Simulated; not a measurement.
# MoS2 (R3m): how far a G0W0 gap depends on its settings

How well converged is a G0W0 gap of MoS2 in the 3R-MoS2-type structure?

The runs shown are made with an electronic-structure code. G0W0, plane waves. Computed at 0 K without zero-point motion; spin polarisation is off.

## Step 1: The system as given

The cell was relaxed beforehand with r2SCAN+rVV10.

The symmetry is R3m (No. 160, trigonal); conventional cell a = 3.175 Å, c = 18.582 Å, 18.03 Å³ an atom. Around Mo lie 6 S at 2.40 Å; around S lie 3 Mo at 2.40 Å.

Structure file:

```cif
data_structure
_symmetry_space_group_name_H-M 'P 1'
_symmetry_Int_Tables_number 1
_cell_length_a 6.4595
_cell_length_b 6.4595
_cell_length_c 6.4595
_cell_angle_alpha 28.455
_cell_angle_beta 28.455
_cell_angle_gamma 28.455
_cell_volume 54.08
loop_
_atom_site_label
_atom_site_type_symbol
_atom_site_fract_x
_atom_site_fract_y
_atom_site_fract_z
_atom_site_occupancy
Mo1 Mo 0.99999 0.99999 0.99999 1
S1 S 0.41700 0.41700 0.41700 1
S2 S 0.24968 0.24968 0.24968 1
```

## Step 2: 87 empty bands, 80 eV

input.yaml reads:

```yaml
crystal:
  lattice:
    - [1.5875907324, 0.9165959367, 6.1939396871]
    - [-1.5875907324, 0.9165959367, 6.1939396871]
    - [0.0, -1.8331918734, 6.1939396871]
  atoms:
    - { symbol: Mo, position: [-1.46007e-05, -1.46007e-05, -1.46007e-05] }
    - { symbol: S, position: [0.4170015113, 0.4170015113, 0.4170015113] }
    - { symbol: S, position: [0.2496797561, 0.2496797561, 0.2496797561] }
kpoints:
  mp_grid: { grid: [6, 6, 6] }
hamiltonian:
  xc: pbe
scf:
  occupations: { method: fixed }
gw:
  n_empty_bands: 87
  ecut_chi: 80
  qp_bands: [v2, c2]
  qp_kpoints: band_edges
  screening: { model: contour_deformation }
```

Command:

```bash
> dft run input.yaml --threads 2 --pin off --max-ram 3686MiB --backend cpu --events-out ev --progress --plain --runs-dir out
```

Output:

```text
Warning: RAYON_NUM_THREADS=2 ignored (pool sized by the plan → 2); use --threads N
Engine: dft, aarch64-unknown-linux-gnu
Pseudopotentials: kind: paw
Pseudopotential: Mo, paw, valence charge 14, recommended cutoff 420 eV (normal), Mo.paw
Pseudopotential: S, paw, valence charge 6, recommended cutoff 420 eV (normal), S.paw
Functional definition: PBE
  parameter kappa = 0.804
  parameter beta = 0.06672455060314922
  exchange = pbe_x(kappa = kappa, mu = beta*pi^2/3)
  correlation = pbe_c(beta = beta)
Crystal: 3 atoms, lattice volume = 54.080 Å³
Basis set: ecut = 420 eV, 1035 PW (Γ)
Bands: 17, of which v1, the nominal top of the filled ones, is band 13 counted from 1 (12 counted from 0)
Symmetry: 6 space group operations
Space group: R3m (ITA 160), of the structure as read, at distance tolerance 3.8e-5 Å
k-points: 32 of 216 (time reversal used)
Non-local potential: Mo, projectors of the file, l = 0: 3, l = 1: 2, l = 2: 2, l = 3: 1
Non-local potential: S, projectors of the file, l = 0: 2, l = 1: 2, l = 2: 2
PAW form: soft (Blöchl's): semilocal exchange-correlation on the pseudo side does not see the compensation charge
PAW one-centre angular grid: Mo, 590 points (default); XC on 64 Gauss nodes
PAW one-centre angular grid: S, 110 points (default); XC on 64 Gauss nodes
Initial density: superposition of atomic densities (neutral atoms: chi_scale 0, normalization atom), corrected by the library's trained network
Initial wavefunctions: pseudopotential atomic-orbital guess
Functional: x = pbe(κ = 0.804, μ = 0.2195149727645171), c = pbe(β = 0.06672455060314922)
SCF iter   1: F=—  HF=-6762.769778 eV  |F-HF|=—  |Δ(HF+E_count)|=         —  Δρ=5.40e-3  dr2=3.69e-3  ethr=1.77e-3  ⟨swp⟩=4.9  Hψ=2571  notcnv=0  defer=58
preconditioner: auto → none  [insulator: Δε(μ)=0.958 eV  Ē_g=8.127 eV  n_scr=16 (ndim 8)  ℏωp=21.4 eV  f_vac=0.018  ε∞_Penn≈7.9]
SCF iter   2: F=—  HF=-6762.774364 eV  |F-HF|=—  |Δ(HF+E_count)|=   4.59e-3  Δρ=2.85e-3  dr2=1.45e-3  ethr=1.42e-5  ⟨swp⟩=2.0  Hψ=1125  notcnv=0  defer=64
SCF iter   3: F=—  HF=-6762.777215 eV  |F-HF|=—  |Δ(HF+E_count)|=   2.85e-3  Δρ=2.22e-3  dr2=7.78e-3  ethr=5.56e-6  ⟨swp⟩=3.0  Hψ=1088  notcnv=0  defer=64  recentre
SCF iter   4: F=—  HF=-6762.776366 eV  |F-HF|=—  |Δ(HF+E_count)|=   8.49e-4  Δρ=3.73e-4  dr2=1.16e-4  ethr=5.56e-6  ⟨swp⟩=2.2  Hψ=836  notcnv=0  defer=64
SCF iter   5: F=—  HF=-6762.776364 eV  |F-HF|=—  |Δ(HF+E_count)|=   1.81e-6  Δρ=1.20e-4  dr2=2.00e-5  ethr=4.45e-7  ⟨swp⟩=2.0  Hψ=753  notcnv=0  defer=19
SCF iter   6: F=—  HF=-6762.776362 eV  |F-HF|=—  |Δ(HF+E_count)|=   2.12e-6  Δρ=5.39e-5  dr2=1.04e-6  ethr=7.70e-8  ⟨swp⟩=2.2  Hψ=675  notcnv=0
SCF iter   7: F=-6762.776363 eV  HF=-6762.776363 eV  |F-HF|=9.48e-8  |Δ(HF+E_count)|=   9.12e-7  Δρ=1.42e-5  dr2=7.77e-8  ethr=3.85e-10  ⟨swp⟩=3.1  Hψ=2173  notcnv=0
SCF 1 converged in 7 iterations: F = -6762.776363 eV  dr2 = 7.77e-8
NSCF: frozen V_eff on 32 k-points
G₀W₀ screening: q 1/32
G₀W₀ screening: q 2/32 (q-point 6)
G₀W₀ screening: q 3/32 (q-point 7)
G₀W₀ screening: q 4/32 (q-point 8)
G₀W₀ screening: q 5/32 (q-point 11)
G₀W₀ screening: q 6/32 (q-point 20)
G₀W₀ screening: q 7/32 (q-point 21)
G₀W₀ screening: q 8/32 (q-point 22)
G₀W₀ screening: q 9/32 (q-point 24)
G₀W₀ screening: q 10/32 (q-point 2)
G₀W₀ screening: q 11/32 (q-point 3)
G₀W₀ screening: q 12/32 (q-point 5)
G₀W₀ screening: q 13/32 (q-point 9)
G₀W₀ screening: q 14/32 (q-point 10)
G₀W₀ screening: q 15/32 (q-point 12)
G₀W₀ screening: q 16/32 (q-point 15)
G₀W₀ screening: q 17/32 (q-point 16)
G₀W₀ screening: q 18/32 (q-point 17)
G₀W₀ screening: q 19/32 (q-point 18)
G₀W₀ screening: q 20/32 (q-point 19)
G₀W₀ screening: q 21/32 (q-point 23)
G₀W₀ screening: q 22/32 (q-point 25)
G₀W₀ screening: q 23/32 (q-point 26)
G₀W₀ screening: q 24/32 (q-point 28)
G₀W₀ screening: q 25/32 (q-point 29)
G₀W₀ screening: q 26/32 (q-point 30)
G₀W₀ screening: q 27/32 (q-point 31)
G₀W₀ screening: q 28/32 (q-point 4)
G₀W₀ screening: q 29/32 (q-point 13)
G₀W₀ screening: q 30/32 (q-point 14)
G₀W₀ screening: q 31/32 (q-point 27)
G₀W₀ screening: q 32/32
G₀W₀ self-energy: k 1/17
G₀W₀ self-energy: k 2/17
G₀W₀ self-energy: k 3/17
G₀W₀ self-energy: k 4/17
G₀W₀ self-energy: k 5/17
G₀W₀ self-energy: k 6/17
G₀W₀ self-energy: k 7/17
G₀W₀ self-energy: k 8/17
G₀W₀ self-energy: k 9/17
G₀W₀ self-energy: k 10/17
G₀W₀ self-energy: k 11/17
G₀W₀ self-energy: k 12/17
G₀W₀ self-energy: k 13/17
G₀W₀ self-energy: k 14/17
G₀W₀ self-energy: k 15/17
G₀W₀ self-energy: k 16/17
G₀W₀ self-energy: k 17/17
NSCF: frozen V_eff on 1 k-points
NSCF: frozen V_eff on 1 k-points
NSCF: frozen V_eff on 1 k-points
SCF converged after 7 iterations
Free energy (F): -6762.776363 eV
Harris-Foulkes:  -6762.776363 eV  (|F-HF|=9.48e-8)
Internal energy: -6762.776363 eV  (E = F + TS)
E sigma→0 (E₀):  -6762.776363 eV
Fermi energy:    10.780524 eV
--- Per-component energies (eV) ---
  E_band       = -160.221212
  E_kinetic    = 656.278396
  E_local      = -1998.929380  (includes V_loc(G=0)·N_el)
  E_nonlocal   = 199.214610
  E_hartree    = 770.884480
  E_xc         = -378.628803
  E_vxc        = -405.176082  (∫ρ·V_xc dr)
  E_paw        = -4401.552845  (= ΣΔE_a)
  E_vpaw       = -153.369090  (= ΣTr[D̂ρ^β])
  E_aug_tail   = 0.000042  (compensation charges beyond the density's cutoff)
  E_ewald      = -1610.042862
  E_smearing   = -0.000000  (= −TS)
  E_closure    = -0.000000  (closes the sum)
  Σ components = -6762.776363   (vs F -6762.776363, Δ=0.00e0)
--- Band table (eV; the first three rows and the last of 32) ---
  k-point 0: bands = ["-50.7686", "-24.9174", "-24.6987", "-24.6987", "-4.1978", "-2.5465", "3.9234", "7.4325", "7.4325", "8.5319", "8.5319", "9.5333", "9.6528", "12.8062", "12.8062", "13.1834", "13.1834"]
  k-point 1: bands = ["-50.7589", "-24.8980", "-24.7966", "-24.7210", "-3.7904", "-2.4174", "4.3704", "6.6745", "7.4384", "7.8489", "7.9727", "9.4733", "9.6861", "12.2489", "12.8060", "12.8753", "13.3873"]
  k-point 2: bands = ["-50.7395", "-24.9877", "-24.8592", "-24.7653", "-2.8340", "-2.1200", "4.6185", "5.8394", "6.1381", "7.1615", "8.7326", "8.7549", "9.0550", "12.2211", "12.3780", "13.8365", "14.0517"]
  k-point 31: bands = ["-50.7686", "-24.9175", "-24.6988", "-24.6988", "-3.9588", "-2.9457", "4.8822", "7.3517", "7.4183", "7.4183", "8.5592", "8.5592", "10.7805", "12.8951", "12.8951", "13.0588", "13.0588"]
--- G₀W₀: contour deformation, 7 samples at zero and on the imaginary axis and 2 off it, 216 q-points, 87 empty bands' worth ---
  eigenvalues of the whole cell's RPA ε∞ on this k-mesh (on a slab, of 1 + 4πα/V) = 6.0177, 15.5344, 15.5344; static W/v taken at q = 0 is 0.023620
  bands read: the sum over 100 bands ends inside a degenerate multiplet in 4 slots, whose members it reads at an even weight; the widest, k=0: bands 100 to 101 (counted from 1) at 1/2 each
  gw.qp_kpoints: band_edges: 17 of 32 stored k-points solved, in 1 pass; an edge of the gap read off the rows below is read off those points alone
    valence top: of the k-points left out ik 13 came nearest to being solved in a further pass, in band 13 (counted from 1, as in the quasiparticle table): it holds the edge there only if its correction is more favourable than any solved in that band by at least 0.484 eV; those differ by 0.253 eV
    conduction bottom: of the k-points left out ik 22 came nearest to being solved in a further pass, in band 14 (counted from 1, as in the quasiparticle table): it holds the edge there only if its correction is more favourable than any solved in that band by at least 0.509 eV; those differ by 0.275 eV
    ik  band        ε_KS         Σx   Σc(E_QP)       V_xc       Z   E_QP_lin       E_QP  E_QP is
     0    12      9.5333   -18.5165     2.2829   -16.1015  0.7472     9.4009     9.4012  root
     0    13      9.6528   -18.6251     1.2299   -17.5353  0.7332     9.7925     9.7929  root
     0    14     12.8062   -13.6983    -4.0415   -18.3907  0.7430    13.4664    13.4570  root
     0    15     12.8062   -13.6983    -4.0415   -18.3907  0.7430    13.4664    13.4570  root
     1    12      9.4733   -18.7095     1.8314   -16.8863  0.7399     9.4816     9.4816  root
     1    13      9.6861   -18.9582     1.7051   -17.3005  0.7407     9.7335     9.7335  root
     1    14     12.2489   -13.4864    -3.8460   -17.8807  0.7431    12.8032    12.7972  root
     1    15     12.8060   -14.2294    -4.0188   -18.8554  0.7285    13.4232    13.4131  root
     2    12      8.7549   -18.8187     2.4354   -16.2870  0.7329     8.6583     8.6586  root
     2    13      9.0550   -18.8657     1.5859   -17.3901  0.7311     9.1650     9.1652  root
     2    14     12.2211   -14.2633    -4.1088   -18.9963  0.7376    12.8539    12.8453  root
     2    15     12.3780   -15.4021    -4.1490   -20.2578  0.7303    13.0968    13.0847  root
     3    12      9.1669   -18.9745     2.1783   -16.7473  0.7447     9.1179     9.1179  root
     3    13      9.3488   -17.9795     1.4944   -16.4966  0.7440     9.3603     9.3603  root
     3    14     12.3643   -16.5802    -4.4721   -21.8603  0.7245    13.1893    13.1724  root
     3    15     12.7816   -15.6394    -4.6588   -21.0179  0.7174    13.5193    13.5013  root
     5    12      9.1134   -18.7776     2.3302   -16.3511  0.7403     9.0169     9.0172  root
     5    13      9.2974   -19.7365     1.5321   -18.3867  0.7306     9.4791     9.4798  root
     5    14     11.8967   -13.6783    -3.7687   -18.0136  0.7475    12.4689    12.4632  root
     5    15     12.5183   -14.9249    -4.3030   -19.9201  0.7301    13.2229    13.2104  root
     7    12      8.4513   -19.3185     2.6518   -16.5775  0.7256     8.3620     8.3622  root
     7    13      9.5642   -19.2424     1.2471   -18.1701  0.7385     9.7385     9.7389  root
     7    14     12.1172   -15.0326    -3.9336   -19.6161  0.7368    12.7759    12.7670  root
     7    15     12.8163   -15.9438    -4.7515   -21.4546  0.7171    13.5951    13.5756  root
     8    12      9.2524   -19.0818     2.1791   -16.8647  0.7392     9.2143     9.2144  root
     8    13      9.2910   -19.6661     1.6248   -18.1941  0.7321     9.4435     9.4440  root
     8    14     11.7349   -13.4083    -3.6757   -17.6208  0.7499    12.2764    12.2717  root
     8    15     12.5479   -15.0668    -4.3177   -20.0770  0.7273    13.2534    13.2403  root
    10    12      8.2480   -18.9483     2.7403   -16.0797  0.7240     8.1193     8.1197  root
    10    13      9.5973   -19.3243     1.2135   -18.2980  0.7384     9.7840     9.7845  root
    10    14     12.3237   -15.6080    -4.0420   -20.3365  0.7307    13.0216    13.0100  root
    10    15     12.8933   -15.5724    -4.7355   -21.0427  0.7185    13.6465    13.6280  root
    11    12      7.9415   -19.8212     2.8948   -16.8619  0.7109     7.8769     7.8771  root
    11    13     10.0607   -19.3647     0.7072   -18.9198  0.7409    10.3223    10.3231  root
    11    14     11.7470   -16.1130    -3.6905   -20.5079  0.7369    12.4605    12.4513  root
    11    15     13.0727   -12.8636    -4.4951   -18.0071  0.7416    13.7321    13.7211  root
    12    12      8.9918   -18.7940     2.2635   -16.4574  0.7419     8.9186     8.9188  root
    12    13      9.5093   -18.0918     1.4992   -16.6017  0.7467     9.5183     9.5183  root
    12    14     12.3213   -16.6114    -4.4414   -21.8642  0.7254    13.1495    13.1328  root
    12    15     12.9002   -15.8803    -4.7376   -21.3499  0.7134    13.6523    13.6322  root
    17    12      8.6957   -19.5754     2.2520   -17.3385  0.7343     8.7107     8.7107  root
    17    13      9.0823   -18.8995     1.5986   -17.4087  0.7314     9.1900     9.1902  root
    17    14     12.1672   -14.1945    -4.0867   -18.9010  0.7386    12.7953    12.7870  root
    17    15     12.3203   -15.3516    -4.1250   -20.1822  0.7316    13.0376    13.0259  root
    19    12      8.9345   -18.5237     2.4516   -15.9268  0.7408     8.7888     8.7892  root
    19    13      9.2790   -19.7309     1.5077   -18.4145  0.7299     9.4696     9.4703  root
    19    14     12.1651   -14.1262    -3.9710   -18.7202  0.7418    12.7961    12.7882  root
    19    15     12.5281   -14.5781    -4.3284   -19.6036  0.7373    13.2370    13.2251  root
    21    12      8.3330   -19.1821     2.6936   -16.3881  0.7234     8.2324     8.2327  root
    21    13      9.5907   -19.2971     1.2338   -18.2436  0.7386     9.7706     9.7711  root
    21    14     12.1482   -15.0998    -3.9419   -19.6951  0.7361    12.8107    12.8015  root
    21    15     12.8389   -15.9186    -4.7588   -21.4350  0.7169    13.6161    13.5965  root
    24    12      7.9454   -19.8167     2.8915   -16.8603  0.7112     7.8804     7.8806  root
    24    13     10.0614   -19.3683     0.7079   -18.9230  0.7409    10.3231    10.3239  root
    24    14     11.7469   -16.1131    -3.6906   -20.5080  0.7369    12.4603    12.4511  root
    24    15     13.0624   -12.8413    -4.4922   -17.9788  0.7418    13.7186    13.7078  root
    26    12      8.5524   -20.2803     1.8160   -18.6229  0.7376     8.7105     8.7110  root
    26    13     10.6596   -19.5925     0.8920   -18.9136  0.7415    10.8722    10.8727  root
    26    14     12.8662   -13.7110    -4.0773   -18.4378  0.7414    13.5253    13.5157  root
    26    15     12.8662   -13.7110    -4.0773   -18.4378  0.7414    13.5253    13.5157  root
    29    12      8.6661   -18.3698     2.3302   -15.9133  0.7396     8.5394     8.5398  root
    29    13     10.0426   -19.4924     1.1516   -18.5345  0.7386    10.2357    10.2362  root
    29    14     12.6260   -14.0126    -4.2548   -18.9595  0.7475    13.3282    13.3180  root
    29    15     12.6441   -14.1272    -3.8903   -18.6164  0.7329    13.2518    13.2429  root
    31    12      8.5592   -20.2847     1.8061   -18.6392  0.7377     8.7192     8.7197  root
    31    13     10.7805   -19.7439     0.7783   -19.2047  0.7409    11.0192    11.0197  root
    31    14     12.8951   -13.6944    -4.1071   -18.4523  0.7411    13.5558    13.5460  root
    31    15     12.8951   -13.6944    -4.1071   -18.4523  0.7411    13.5558    13.5460  root
```

It took 4.9 min on 2 threads of Arm Neoverse V1, shared host; peak memory 0.45 GiB.

On its 6×6×6 mesh the gap goes from 0.95 eV (PBE) to 1.25 eV, a shift of +0.30 eV, with 87 empty bands and a screening cutoff of 80 eV. The renormalisation factors Z of the two edge bands lie between 0.72 and 0.75.

## Step 3: 203 empty bands, 140 eV

Edit input.yaml of step 2 so:

```diff
@@ -16,4 +16,4 @@
 gw:
-  n_empty_bands: 87
-  ecut_chi: 80
+  n_empty_bands: 203
+  ecut_chi: 140
   qp_bands: [v2, c2]
```

Command:

```bash
> dft run input.yaml --threads 2 --pin off --max-ram 3686MiB --backend cpu --events-out ev --progress --plain --runs-dir out
```

Output, shortened:

```text
Warning: RAYON_NUM_THREADS=2 ignored (pool sized by the plan → 2); use --threads N
[...]
Pseudopotentials: kind: paw
Pseudopotential: Mo, paw, valence charge 14, recommended cutoff 420 eV (normal), Mo.paw
Pseudopotential: S, paw, valence charge 6, recommended cutoff 420 eV (normal), S.paw
Functional definition: PBE
[...]
Crystal: 3 atoms, lattice volume = 54.080 Å³
Basis set: ecut = 420 eV, 1035 PW (Γ)
Bands: 17, of which v1, the nominal top of the filled ones, is band 13 counted from 1 (12 counted from 0)
Symmetry: 6 space group operations
Space group: R3m (ITA 160), of the structure as read, at distance tolerance 3.8e-5 Å
k-points: 32 of 216 (time reversal used)
[...]
SCF iter   1: F=—  HF=-6762.769778 eV  |F-HF|=—  |Δ(HF+E_count)|=         —  Δρ=5.40e-3  dr2=3.69e-3  ethr=1.77e-3  ⟨swp⟩=4.9  Hψ=2571  notcnv=0  defer=58
[...]
    26    12      8.5524   -20.2803     1.5138   -18.6229  0.7346     8.4083     8.4087  root
    26    13     10.6596   -19.5925     0.5959   -18.9136  0.7365    10.5766    10.5767  root
    26    14     12.8662   -13.7110    -4.3607   -18.4378  0.7379    13.2351    13.2323  root
    26    15     12.8662   -13.7110    -4.3607   -18.4378  0.7379    13.2351    13.2323  root
    29    12      8.6661   -18.3698     2.0566   -15.9133  0.7368     8.2626     8.2663  root
    29    13     10.0426   -19.4924     0.8714   -18.5345  0.7342     9.9560     9.9561  root
    29    14     12.6260   -14.0126    -4.5305   -18.9595  0.7439    13.0457    13.0423  root
    29    15     12.6441   -14.1272    -4.1723   -18.6164  0.7285    12.9632    12.9610  root
    31    12      8.5592   -20.2847     1.5036   -18.6392  0.7347     8.4169     8.4173  root
    31    13     10.7805   -19.7439     0.4793   -19.2047  0.7357    10.7207    10.7207  root
    31    14     12.8951   -13.6944    -4.3911   -18.4523  0.7376    13.2648    13.2620  root
    31    15     12.8951   -13.6944    -4.3911   -18.4523  0.7376    13.2648    13.2620  root
```

It took 18 min on 2 threads of Arm Neoverse V1, shared host; peak memory 0.75 GiB.

On its 6×6×6 mesh the gap goes from 0.95 eV (PBE) to 1.30 eV, a shift of +0.35 eV, with 203 empty bands and a screening cutoff of 140 eV. The renormalisation factors Z of the two edge bands lie between 0.72 and 0.75.

## Step 4: 373 empty bands, 210 eV

Edit input.yaml of step 3 so:

```diff
@@ -16,4 +16,4 @@
 gw:
-  n_empty_bands: 203
-  ecut_chi: 140
+  n_empty_bands: 373
+  ecut_chi: 210
   qp_bands: [v2, c2]
```

Command:

```bash
> dft run input.yaml --threads 2 --pin off --max-ram 3686MiB --backend cpu --events-out ev --progress --plain --runs-dir out
```

Output:

```text
Warning: RAYON_NUM_THREADS=2 ignored (pool sized by the plan → 2); use --threads N
Engine: dft, aarch64-unknown-linux-gnu
Pseudopotentials: kind: paw
Pseudopotential: Mo, paw, valence charge 14, recommended cutoff 420 eV (normal), Mo.paw
Pseudopotential: S, paw, valence charge 6, recommended cutoff 420 eV (normal), S.paw
Functional definition: PBE
  parameter kappa = 0.804
  parameter beta = 0.06672455060314922
  exchange = pbe_x(kappa = kappa, mu = beta*pi^2/3)
  correlation = pbe_c(beta = beta)
Crystal: 3 atoms, lattice volume = 54.080 Å³
Basis set: ecut = 420 eV, 1035 PW (Γ)
Bands: 17, of which v1, the nominal top of the filled ones, is band 13 counted from 1 (12 counted from 0)
Symmetry: 6 space group operations
Space group: R3m (ITA 160), of the structure as read, at distance tolerance 3.8e-5 Å
k-points: 32 of 216 (time reversal used)
Non-local potential: Mo, projectors of the file, l = 0: 3, l = 1: 2, l = 2: 2, l = 3: 1
Non-local potential: S, projectors of the file, l = 0: 2, l = 1: 2, l = 2: 2
PAW form: soft (Blöchl's): semilocal exchange-correlation on the pseudo side does not see the compensation charge
PAW one-centre angular grid: Mo, 590 points (default); XC on 64 Gauss nodes
PAW one-centre angular grid: S, 110 points (default); XC on 64 Gauss nodes
Initial density: superposition of atomic densities (neutral atoms: chi_scale 0, normalization atom), corrected by the library's trained network
Initial wavefunctions: pseudopotential atomic-orbital guess
Functional: x = pbe(κ = 0.804, μ = 0.2195149727645171), c = pbe(β = 0.06672455060314922)
SCF iter   1: F=—  HF=-6762.769778 eV  |F-HF|=—  |Δ(HF+E_count)|=         —  Δρ=5.40e-3  dr2=3.69e-3  ethr=1.77e-3  ⟨swp⟩=4.9  Hψ=2571  notcnv=0  defer=58
preconditioner: auto → none  [insulator: Δε(μ)=0.958 eV  Ē_g=8.127 eV  n_scr=16 (ndim 8)  ℏωp=21.4 eV  f_vac=0.018  ε∞_Penn≈7.9]
SCF iter   2: F=—  HF=-6762.774364 eV  |F-HF|=—  |Δ(HF+E_count)|=   4.59e-3  Δρ=2.85e-3  dr2=1.45e-3  ethr=1.42e-5  ⟨swp⟩=2.0  Hψ=1125  notcnv=0  defer=64
SCF iter   3: F=—  HF=-6762.777215 eV  |F-HF|=—  |Δ(HF+E_count)|=   2.85e-3  Δρ=2.22e-3  dr2=7.78e-3  ethr=5.56e-6  ⟨swp⟩=3.0  Hψ=1088  notcnv=0  defer=64  recentre
SCF iter   4: F=—  HF=-6762.776366 eV  |F-HF|=—  |Δ(HF+E_count)|=   8.49e-4  Δρ=3.73e-4  dr2=1.16e-4  ethr=5.56e-6  ⟨swp⟩=2.2  Hψ=836  notcnv=0  defer=64
SCF iter   5: F=—  HF=-6762.776364 eV  |F-HF|=—  |Δ(HF+E_count)|=   1.81e-6  Δρ=1.20e-4  dr2=2.00e-5  ethr=4.45e-7  ⟨swp⟩=2.0  Hψ=753  notcnv=0  defer=19
SCF iter   6: F=—  HF=-6762.776362 eV  |F-HF|=—  |Δ(HF+E_count)|=   2.12e-6  Δρ=5.39e-5  dr2=1.04e-6  ethr=7.70e-8  ⟨swp⟩=2.2  Hψ=675  notcnv=0
SCF iter   7: F=-6762.776363 eV  HF=-6762.776363 eV  |F-HF|=9.48e-8  |Δ(HF+E_count)|=   9.12e-7  Δρ=1.42e-5  dr2=7.77e-8  ethr=3.85e-10  ⟨swp⟩=3.1  Hψ=2173  notcnv=0
SCF 1 converged in 7 iterations: F = -6762.776363 eV  dr2 = 7.77e-8
NSCF: frozen V_eff on 32 k-points
G₀W₀ screening: q 1/32
G₀W₀ screening: q 2/32 (q-point 6)
G₀W₀ screening: q 3/32 (q-point 7)
G₀W₀ screening: q 4/32 (q-point 8)
G₀W₀ screening: q 5/32 (q-point 11)
G₀W₀ screening: q 6/32 (q-point 20)
G₀W₀ screening: q 7/32 (q-point 21)
G₀W₀ screening: q 8/32 (q-point 22)
```

It took 31 min on 2 threads of Arm Neoverse V1, shared host.

Time ran out before the end; no value is taken from it.

(Part 1 of 2 ends here.)
